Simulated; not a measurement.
# GaCCl (singlet): wave-function methods side by side at a displaced geometry (v2), cc-pVDZ

An exercise on one series of results from a longer session: the logs are not shown, and one member is left open.

Program: an electronic-structure code, Gaussian basis. Level of theory: cc-pVDZ, core rule «outside noble gas», up to 20 orbitals frozen. These are calculated values, not measurements.

Plan: UHF; CCSD(T) on RHF; CCSD(T) on UHF; BCCD(T) on RHF; CISD; CCSDT(Q) on RHF; CCSDT(Q) on UHF.

15 further runs of the same task are left out: 2 for a known fault of the program, 7 that didn't finish, 6 set aside as unsound or not needed.

## The system

The geometry is a PBE0/def2-TZVP stationary point (not a proven minimum) with its atoms shifted at random (size 0.100 Å). No spin-orbit coupling is included. The filled d shell of Ga may be among the frozen orbitals whatever the setting's name suggests; the logs give the count.

3 atoms, charge 0, spin multiplicity 1.

Atoms are counted from 1 here; the program's logs count them from 0.

Bond lengths: C1–Ga2 1.937 Å, Ga2–Cl3 2.116 Å. Angles: C1–Ga2–Cl3 173.0°.

The first run:

File in.yaml:

```yaml
crystal:
  periodic: [false, false, false]
  atoms:
    - {symbol: C, position_ang: [0.084376, 0.005225, -1.991236]}
    - {symbol: Ga, position_ang: [-0.080498, 0.013599, -0.061642]}
    - {symbol: Cl, position_ang: [-0.003878, -0.018825, 2.052878]}
basis:
  gaussian: {orbitals: cc-pVDZ}
magnetization: {spin_polarized: true, initial_magnetization: 0}
hamiltonian: {xc: hf}
output: {orbitals: {seedname: orbitals}}
```

On the command line:

```sh
$ dft run in.yaml --threads 1 --pin off --events-out ev --progress --plain --max-ram 2393MiB
```

Among the steps run: UHF; CCSD(T) on RHF; CCSD(T) on UHF; BCCD(T) on RHF; CISD; CCSDT(Q) on RHF; CCSDT(Q) on UHF.

One of the session's tables, all rows but one given; the rest of the session is left out.

It belongs to the step «Misses and costs». 

| method | from RCCSDT(Q) (meV) |
| --- | --- |
| RHF | +9446.6 |
| UHF | +8163.0 |
| RMP2 | +1630.6 |
| UMP2 | +883.1 |
| RCCSD | +591.9 |
| UCCSD | -151.9 |
| RCCSD(T) | +224.8 |
| UCCSD(T) | -532.4 |
| BCCD(T) | +227.6 |
| RCCSDT | +108.8 |
| UCCSDT | -818.5 |
| RCCSDT(Q) | 0 |
| UCCSDT(Q) | ? |

Q: Estimate the row for UCCSDT(Q) from the others.

**Answer.** from RCCSDT(Q) (meV): -941.3. In the column «from RCCSDT(Q) (meV)» it is the lowest.

Not comparable, so not listed: CISD (they don't share determinant, frozen orbitals or solution with the rows shown, or repeat one).

Caveats from the session: The determinant is far from a pure spin state, so its energy mixes those of several spin states (harmless only where they are near-degenerate, as at dissociation). The program flags UCCSD(T), UCCSDT(Q) as in doubt, so those rows may rest on another solution; read them beside their warnings. Warnings: restricted reference is unstable; spin contamination; large T1 diagnostic. Restricted and unrestricted rows rest on different reference determinants; where their highest levels disagree by more than a few hundredths of an eV, they describe different states and don't form one ladder. Warnings in the runs' records: large orbital response.

Time and hardware: 7 timed runs behind this (inputs of 3 atoms) took 4.5 to 97 s of wall time each (median 13 s), on one thread of Intel Xeon Platinum 8488C. Of these: BCCD(T)/cc-pVDZ, 9.5 s; CCSD(T)/cc-pVDZ (2 runs), 12 to 47 s each; CCSDT(Q)/cc-pVDZ (2 runs), 33 to 97 s each. This isn't a like-for-like benchmark. The hosts were shared with other jobs. The program was a development build.
